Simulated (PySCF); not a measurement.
# C5H14AlN: runs on many settings, part 2 of 4

PySCF 2.14.0. Atoms count from 0.

## 3. Spin-spin couplings: PBE0/pcSseg-0

What the job is given:

```
{"job": {"kind": "j", "xc": "PBE0", "basis": "pcSseg-0", "scf": {"conv": 1e-06, "level_shift": 0.1}}, "charge": 0, "multiplicity": 1}
C      1.195391    -0.536162    -1.101844
N      0.686339     0.118662     0.091600
C      1.783379     0.602686     0.911595
C     -0.177898    -0.770678     0.867934
C     -1.447744    -1.109036     0.090331
C     -2.103235     0.196405    -0.402673
Al    -0.633185     1.583322    -0.517260
H      1.938176     0.106482    -1.571741
H      1.648336    -1.505890    -0.870916
H      0.378577    -0.669378    -1.811177
H      1.379386     1.116669     1.782686
H      2.367230     1.320900     0.336965
H      2.435528    -0.213008     1.242683
H      0.367123    -1.677366     1.168234
H     -0.468572    -0.220344     1.767882
H     -2.111647    -1.680424     0.746105
H     -1.201515    -1.756546    -0.753276
H     -2.786244     0.546713     0.391133
H     -2.766617    -0.038137    -1.243863
H      0.046889     2.053185    -1.839332
H     -0.538618     2.548888     0.714461
```

Level: PBE0/pcSseg-0 indirect spin-spin coupling, non-relativistic, gas phase.

Output:

```text
final grid: 154136 points
cycle   1  E = -494.8545244201  dE =  5.012e-01  |g| = 3.082e-01  |ddm| = 4.214e+00
cycle   2  E = -494.8690972254  dE = -1.457e-02  |g| = 2.485e-01  |ddm| = 8.018e-01
cycle   3  E = -494.8844858137  dE = -1.539e-02  |g| = 2.067e-02  |ddm| = 2.631e-01
cycle   4  E = -494.8845945506  dE = -1.087e-04  |g| = 1.298e-02  |ddm| = 5.285e-02
cycle   5  E = -494.8846295056  dE = -3.496e-05  |g| = 3.363e-03  |ddm| = 1.519e-02
cycle   6  E = -494.8846321764  dE = -2.671e-06  |g| = 4.611e-04  |ddm| = 4.671e-03
cycle   7  E = -494.8846322443  dE = -6.790e-08  |g| = 1.068e-04  |ddm| = 9.195e-04
level shift removed, Fock matrix diagonalised once more
converged SCF energy = -494.8846322443

Indirect spin-spin couplings (Hz)
  i      j    bonds     total        FC       PSO       DSO        SD
  0 C    1 N    1    -16.109   -15.299    -0.040    -0.127    -0.642
  0 C    2 C    2     -1.821    -1.587    -0.241     0.008         -
  0 C    3 C    2     -2.500    -2.315    -0.211     0.027         -
  0 C    4 C    3      1.750     1.765    -0.048     0.033         -
  0 C    5 C    3      0.070     0.063     0.008    -0.001         -
  0 C    6 Al   2      1.242     1.207     0.019     0.016         -
  0 C    7 H    1    147.697   145.857     0.866     0.974         -
  0 C    8 H    1    141.534   139.607     0.946     0.982         -
  0 C    9 H    1    146.879   145.008     0.838     1.032         -
  0 C   10 H    3      9.511     9.862     0.146    -0.497         -
  0 C   11 H    3      1.761     1.748    -0.056     0.070         -
  0 C   12 H    3      2.556     2.571    -0.058     0.043         -
  0 C   13 H    3      3.064     2.984    -0.001     0.081         -
  0 C   14 H    3      7.455     7.767     0.169    -0.482         -
  0 C   16 H    4      0.344     0.135    -0.131     0.340         -
  0 C   17 H    4     -0.273    -0.086     0.124    -0.311         -
  0 C   19 H    3      4.969     4.826    -0.065     0.208         -
  0 C   20 H    3      1.727     1.977     0.055    -0.305         -
  1 N    2 C    1    -18.210   -17.397    -0.048    -0.123    -0.642
  1 N    3 C    1    -15.388   -14.707     0.092    -0.140    -0.633
  1 N    4 C    2     -1.833    -1.894     0.072    -0.029     0.017
  1 N    5 C    2     -3.751    -3.806     0.083    -0.024    -0.004
  1 N    6 Al   1     -1.273    -1.045     0.470    -0.067    -0.631
  1 N    7 H    2      0.719     0.930    -0.174    -0.041     0.003
  1 N    8 H    2      1.449     1.592    -0.136    -0.013     0.006
  1 N    9 H    2      0.085     0.263    -0.127    -0.063     0.013
  1 N   10 H    2      0.562     0.764    -0.163    -0.042     0.003
  1 N   11 H    2      0.339     0.522    -0.151    -0.039     0.008
  1 N   12 H    2      1.442     1.566    -0.132    -0.005     0.014
  1 N   13 H    2      1.511     1.624    -0.088    -0.035     0.010
  1 N   14 H    2      0.341     0.503    -0.095    -0.086     0.019
  1 N   15 H    3     -5.092    -5.165    -0.051     0.130    -0.006
  1 N   16 H    3     -0.722    -0.652    -0.035    -0.052     0.017
  1 N   17 H    3     -0.043    -0.083    -0.018     0.051     0.006
  1 N   18 H    3     -0.457    -0.523    -0.021     0.077     0.010
  1 N   19 H    2     -2.566    -2.540     0.043    -0.060    -0.008
  1 N   20 H    2     -2.933    -2.900     0.045    -0.068    -0.009
  2 C    3 C    2     -0.921    -0.706    -0.241     0.026         -
  2 C    4 C    3      5.440     5.517    -0.007    -0.070         -
  2 C    5 C    3      1.028     1.080     0.007    -0.059         -
  2 C    6 Al   2      3.469     3.514    -0.046     0.001         -
  2 C    7 H    3      3.313     3.243    -0.068     0.138         -
  2 C    8 H    3      1.010     1.067    -0.019    -0.039         -
  2 C    9 H    3      9.641     9.965     0.153    -0.477         -
  2 C   10 H    1    147.107   145.328     0.836     0.942         -
  2 C   11 H    1    146.227   144.394     0.893     0.940         -
  2 C   12 H    1    141.745   139.868     0.940     0.937         -
  2 C   13 H    3      1.581     1.573    -0.036     0.044         -
  2 C   14 H    3      2.582     2.490    -0.082     0.174         -
  2 C   15 H    4     -0.318    -0.158     0.148    -0.307         -
  2 C   16 H    4     -0.604    -0.419     0.116    -0.302         -
  2 C   17 H    4     -0.178    -0.035     0.074    -0.217         -
  2 C   18 H    4     -0.330    -0.116     0.118    -0.332         -
  2 C   19 H    3     -0.090    -0.016    -0.004    -0.070         -
  2 C   20 H    3      3.103     2.997    -0.062     0.167         -
  3 C    4 C    1     71.286    71.457    -0.438     0.267         -
  3 C    5 C    2     -0.326    -0.211    -0.167     0.052         -
  3 C    6 Al   2     10.724    10.623     0.069     0.031         -
  3 C    7 H    3      8.042     8.362     0.134    -0.453         -
  3 C    8 H    3      3.839     3.744    -0.069     0.163         -
  3 C    9 H    3      0.310     0.331    -0.073     0.053         -
  3 C   10 H    3      1.969     1.911    -0.098     0.157         -
  3 C   11 H    3      8.655     8.977     0.128    -0.450         -
  3 C   12 H    3      1.880     1.869    -0.077     0.088         -
  3 C   13 H    1    142.687   140.633     0.853     1.201         -
  3 C   14 H    1    143.827   141.791     0.785     1.251         -
  3 C   15 H    2     -3.043    -3.178     0.092     0.042         -
  3 C   16 H    2     -8.219    -8.255    -0.015     0.052         -
  3 C   17 H    3     -0.031    -0.009    -0.021    -0.001         -
  3 C   18 H    3      9.663     9.867     0.130    -0.334         -
  3 C   19 H    3      1.853     2.105     0.051    -0.302         -
  3 C   20 H    3     -0.002     0.022    -0.039     0.015         -
  4 C    5 C    1     59.993    59.671     0.091     0.231         -
  4 C    6 Al   2     -8.683    -8.526    -0.174     0.018         -
  4 C    7 H    4      0.537     0.721     0.115    -0.299         -
  4 C    8 H    4      0.359     0.355    -0.006     0.010         -
  4 C    9 H    4      0.179    -0.049    -0.153     0.382         -
  4 C   10 H    4      0.150     0.265     0.081    -0.195         -
  4 C   11 H    4      1.030     1.232     0.133    -0.335         -
  4 C   12 H    4     -0.423    -0.291     0.108    -0.239         -
  4 C   13 H    2     -4.639    -4.662     0.055    -0.032         -
  4 C   14 H    2     -7.745    -7.833     0.038     0.050         -
  4 C   15 H    1    139.836   137.433     1.396     1.006         -
  4 C   16 H    1    132.756   130.255     1.422     1.079         -
  4 C   17 H    2     -8.008    -8.114     0.094     0.012         -
  4 C   18 H    2     -6.965    -7.108     0.168    -0.025         -
  4 C   19 H    3      0.656     0.840     0.030    -0.214         -
  4 C   20 H    3      0.198     0.330     0.039    -0.172         -
  5 C    6 Al   1    150.404   151.894    -1.611     0.122         -
  5 C    7 H    4     -0.173    -0.040     0.087    -0.220         -
  5 C    8 H    4     -0.234    -0.131     0.109    -0.213         -
  5 C   10 H    4      0.179     0.263     0.038    -0.123         -
  5 C   11 H    4     -0.173    -0.005     0.094    -0.261         -
  5 C   12 H    4      1.205     1.370     0.121    -0.286         -
  5 C   13 H    3      8.486     8.714     0.152    -0.380         -
  5 C   14 H    3      2.599     2.466     0.007     0.125         -
  5 C   15 H    2     -6.956    -7.032     0.192    -0.116         -
  5 C   16 H    2     -5.134    -5.316     0.222    -0.040         -
  5 C   17 H    1    117.513   114.472     2.092     0.948         -
  5 C   18 H    1    137.949   135.141     1.902     0.906         -
  5 C   19 H    2      8.367     8.587    -0.021    -0.199         -
  5 C   20 H    2      7.656     7.821    -0.058    -0.106         -
  6 Al   7 H    3      1.021     1.005     0.003     0.013         -
  6 Al   8 H    3      4.577     4.743     0.198    -0.363         -
  6 Al   9 H    3      1.695     1.510    -0.045     0.231         -
  6 Al  10 H    3      1.463     1.430    -0.044     0.077         -
  6 Al  11 H    3      0.643     0.674    -0.093     0.062         -
  6 Al  12 H    3      4.592     4.781     0.174    -0.364         -
  6 Al  13 H    3      3.668     3.803     0.263    -0.398         -
  6 Al  14 H    3      0.543     0.428    -0.001     0.116         -
  6 Al  15 H    3     14.289    14.396     0.214    -0.321         -
  6 Al  16 H    3      0.503     0.545     0.090    -0.132         -
  6 Al  17 H    2    -17.872   -17.605    -0.261    -0.007         -
  6 Al  18 H    2     -9.240    -8.978    -0.093    -0.169         -
  6 Al  19 H    1    300.122   301.721    -2.036     0.437         -
  6 Al  20 H    1    288.888   290.355    -1.911     0.444         -
  7 H    8 H    2    -12.438   -11.359     0.865    -1.945         -
  7 H    9 H    2    -14.451   -13.546     0.737    -1.642         -
  7 H   10 H    4     -0.536     0.427     0.606    -1.569         -
  7 H   11 H    4      0.785    -0.323    -0.927     2.036         -
  7 H   13 H    4     -1.163    -0.285     0.585    -1.463         -
  7 H   15 H    5     -1.017    -0.105     0.680    -1.591         -
  7 H   16 H    5     -0.600    -0.085     0.366    -0.881         -
  7 H   17 H    5     -0.894    -0.029     0.509    -1.374         -
  7 H   18 H    5     -0.544    -0.012     0.315    -0.846         -
  7 H   19 H    4      0.921     0.003    -0.507     1.425         -
  7 H   20 H    4     -0.610     0.046     0.139    -0.795         -
  8 H    9 H    2    -12.083   -11.073     0.799    -1.809         -
  8 H   10 H    4     -1.373    -0.362     0.649    -1.660         -
  8 H   11 H    4     -0.471     0.067     0.269    -0.807         -
  8 H   12 H    4      0.540    -0.025    -0.618     1.184         -
  8 H   13 H    4      0.902    -0.073    -0.881     1.857         -
  8 H   14 H    4     -1.146    -0.258     0.645    -1.533         -
  8 H   15 H    5     -0.487    -0.031     0.363    -0.819         -
  8 H   16 H    5      0.556    -0.007    -0.484     1.047         -
  8 H   17 H    5     -0.780    -0.026     0.559    -1.312         -
  8 H   18 H    5     -0.476     0.018     0.354    -0.848         -
  8 H   19 H    4      0.353     0.978     0.464    -1.090         -
  8 H   20 H    4      0.657     1.591     0.490    -1.423         -
  9 H   10 H    4      0.512     1.672     0.778    -1.939         -
  9 H   11 H    4     -0.591     0.235     0.496    -1.322         -
  9 H   12 H    4     -1.383    -0.355     0.669    -1.697         -
  9 H   13 H    4     -0.334     0.086     0.218    -0.638         -
  9 H   14 H    4     -1.299    -0.284     0.692    -1.707         -
  9 H   15 H    5     -0.572    -0.080     0.427    -0.919         -
  9 H   16 H    5      1.340    -0.418    -1.340     3.098         -
  9 H   17 H    5     -0.616    -0.028     0.381    -0.969         -
  9 H   18 H    5      0.486     0.015    -0.348     0.819         -
  9 H   19 H    4      0.891     0.095    -0.511     1.307         -
  9 H   20 H    4     -0.711     0.440     0.203    -1.354         -
 10 H   11 H    2    -14.346   -13.285     0.822    -1.883         -
 10 H   12 H    2    -12.401   -11.284     0.878    -1.995         -
 10 H   13 H    4     -0.208     0.087     0.130    -0.425         -
 10 H   14 H    4      0.942    -0.336    -1.069     2.347         -
 10 H   15 H    5     -0.462    -0.044     0.363    -0.781         -
 10 H   16 H    5     -0.726     0.012     0.560    -1.298         -
 10 H   17 H    5     -0.157    -0.009     0.041    -0.189         -
 10 H   18 H    5     -0.718     0.005     0.420    -1.143         -
 10 H   19 H    4     -0.644    -0.029     0.140    -0.755         -
 10 H   20 H    4      0.939    -0.207    -0.637     1.784         -
 11 H   12 H    2    -12.123   -11.000     0.901    -2.024         -
 11 H   13 H    4     -1.337    -0.366     0.645    -1.616         -
 11 H   14 H    4     -0.624     0.248     0.550    -1.422         -
 11 H   15 H    5     -0.488     0.313     0.610    -1.411         -
 11 H   16 H    5     -0.768    -0.072     0.506    -1.203         -
 11 H   17 H    5     -0.688    -0.001     0.363    -1.050         -
 11 H   18 H    5     -0.655     0.075     0.404    -1.134         -
 11 H   19 H    4      0.377    -0.030    -0.323     0.731         -
 11 H   20 H    4      0.359     0.089    -0.193     0.463         -
 12 H   13 H    4      0.653    -0.085    -0.725     1.463         -
 12 H   15 H    5     -0.491    -0.001     0.430    -0.920         -
 12 H   16 H    5     -0.420     0.016     0.340    -0.777         -
 12 H   17 H    5     -0.624    -0.005     0.435    -1.054         -
 12 H   18 H    5     -0.600     0.125     0.505    -1.230         -
 12 H   19 H    4     -0.753    -0.060     0.420    -1.113         -
 13 H   14 H    2    -11.866   -11.233     0.752    -1.385         -
 13 H   15 H    3      0.789     0.865     0.042    -0.118         -
 13 H   16 H    3      3.076     3.025    -0.103     0.154         -
 13 H   17 H    4     -1.269    -0.500     0.619    -1.388         -
 13 H   20 H    4     -0.927    -0.223     0.467    -1.171         -
 14 H   15 H    3      3.300     3.165    -0.110     0.246         -
 14 H   16 H    3      7.322     8.746     0.991    -2.414         -
 14 H   17 H    4      0.326    -0.258    -0.466     1.050         -
 14 H   18 H    4     -1.081    -0.218     0.643    -1.507         -
 14 H   19 H    4     -1.024     0.128     0.278    -1.430         -
 14 H   20 H    4      0.637    -0.080    -0.521     1.238         -
 15 H   16 H    2    -13.683   -12.936     0.875    -1.622         -
 15 H   17 H    3      7.193     6.968    -0.282     0.507         -
 15 H   18 H    3      0.074     0.614     0.301    -0.841         -
 15 H   19 H    4     -0.632     0.327     0.463    -1.421         -
 15 H   20 H    4     -0.520     0.041     0.305    -0.866         -
 16 H   17 H    3      6.301     7.619     0.912    -2.230         -
 16 H   18 H    3      5.497     5.270    -0.246     0.473         -
 16 H   19 H    4     -0.417    -0.046     0.080    -0.451         -
 16 H   20 H    4     -0.902     0.088     0.421    -1.411         -
 17 H   18 H    2    -14.968   -14.381     0.893    -1.480         -
 17 H   19 H    3      0.211     1.543     0.265    -1.597         -
 17 H   20 H    3      2.723     2.540    -0.242     0.424         -
 18 H   19 H    3      0.023     0.423     0.024    -0.424         -
 18 H   20 H    3      0.972     2.102     0.332    -1.462         -
 19 H   20 H    2      6.516     8.028    -0.077    -1.435         -
```

Run time: 16 s. Hardware: 1 thread of Arm Neoverse V2, shared host; peak memory 0.68 GiB.

This basis has no tight s functions, so the Fermi-contact terms are rough.

Beyond four bonds or across contacts, the largest of 1 Hz or more: H9–H16 1.3 Hz, H7–H15 -1.0 Hz.

A choice of the couplings up to four bonds, sorted by the number of bonds, with means over like pairs; isotopes 27Al, 13C, 1H, 15N:

| pair | bonds | J (Hz) | Fermi contact (Hz) | dihedral (°) |
| --- | --- | --- | --- | --- |
| Al6–H19 | 1 | 294.5 | 296.0 | – |
| C5–Al6 | 1 | 150.4 | 151.9 | – |
| C0–H7 | 1 | 145.2 | 143.3 | – |
| C3–H13 | 1 | 143.3 | 141.2 | – |
| C4–H15 | 1 | 136.3 | 133.8 | – |
| C5–H17 | 1 | 127.7 | 124.8 | – |
| C3–C4 | 1 | 71.3 | 71.5 | – |
| C4–C5 | 1 | 60.0 | 59.7 | – |
| C0–N1 | 1 | -17.2 | -16.3 | – |
| H17–H18 | 2 | -15.0 | -14.4 | – |
| H15–H16 | 2 | -13.7 | -12.9 | – |
| Al6–H17 | 2 | -13.6 | -13.3 | – |
| H7–H8 | 2 | -13.0 | -11.9 | – |
| H13–H14 | 2 | -11.9 | -11.2 | – |
| C3–Al6 | 2 | 10.7 | 10.6 | – |
| C4–Al6 | 2 | -8.7 | -8.5 | – |
| C5–H19 | 2 | 8.0 | 8.2 | – |
| C4–H17 | 2 | -7.5 | -7.6 | – |
| Al6–H15 | 3 | 7.4 | 7.5 | – |
| H15–H17 | 3 | 6.3 | 6.1 | 31 |
| C5–H13 | 3 | 5.5 | 5.6 | – |
| C3–H17 | 3 | 4.8 | 4.9 | – |
| C0–H10 | 3 | 4.6 | 4.7 | – |
| C0–H14 | 3 | 4.5 | 4.7 | – |
| C3–H7 | 3 | 4.1 | 4.2 | – |
| H13–H15 | 3 | 4.1 | 4.8 | – |
| C0–H19 | 3 | 4.0 | 3.9 | -35 |
| H13–H17 | 4 | -1.2 | -0.4 | – |

Means hide unlike values in this fixed geometry: Al6–H17 from -17.9 to -9.2 Hz; Al6–H15 from 0.5 to 14.3 Hz; C5–H13 from 2.6 to 8.5 Hz. They hold only if the pairs exchange fast.

The spin-dipole term was solved for some atoms only; pairs without it lack that part.

The response was solved for the nuclei of C, H, N alone, so couplings that need other nuclei can be missing.

Quadrupole couplings from the field gradients of the same density:

| atom | isotope | eQq/h (MHz) | η |
| --- | --- | --- | --- |
| Al6 | 27Al | 32.2 | 0.14 |
| N1 | 14N | -4.142 | 0.04 |

Shifts (WP04/pcSseg-1, unscaled) and these couplings together give the proton spectrum at 400 MHz below. Couplings to quadrupolar nuclei are left out.

1H NMR δ 3.03 (br, 2H), 2.45 (m, 2H), 2.44 (s, 6H), 1.79 (m, 2H), 0.41 (m, 2H).

(Part 2 of 4 ends here.)
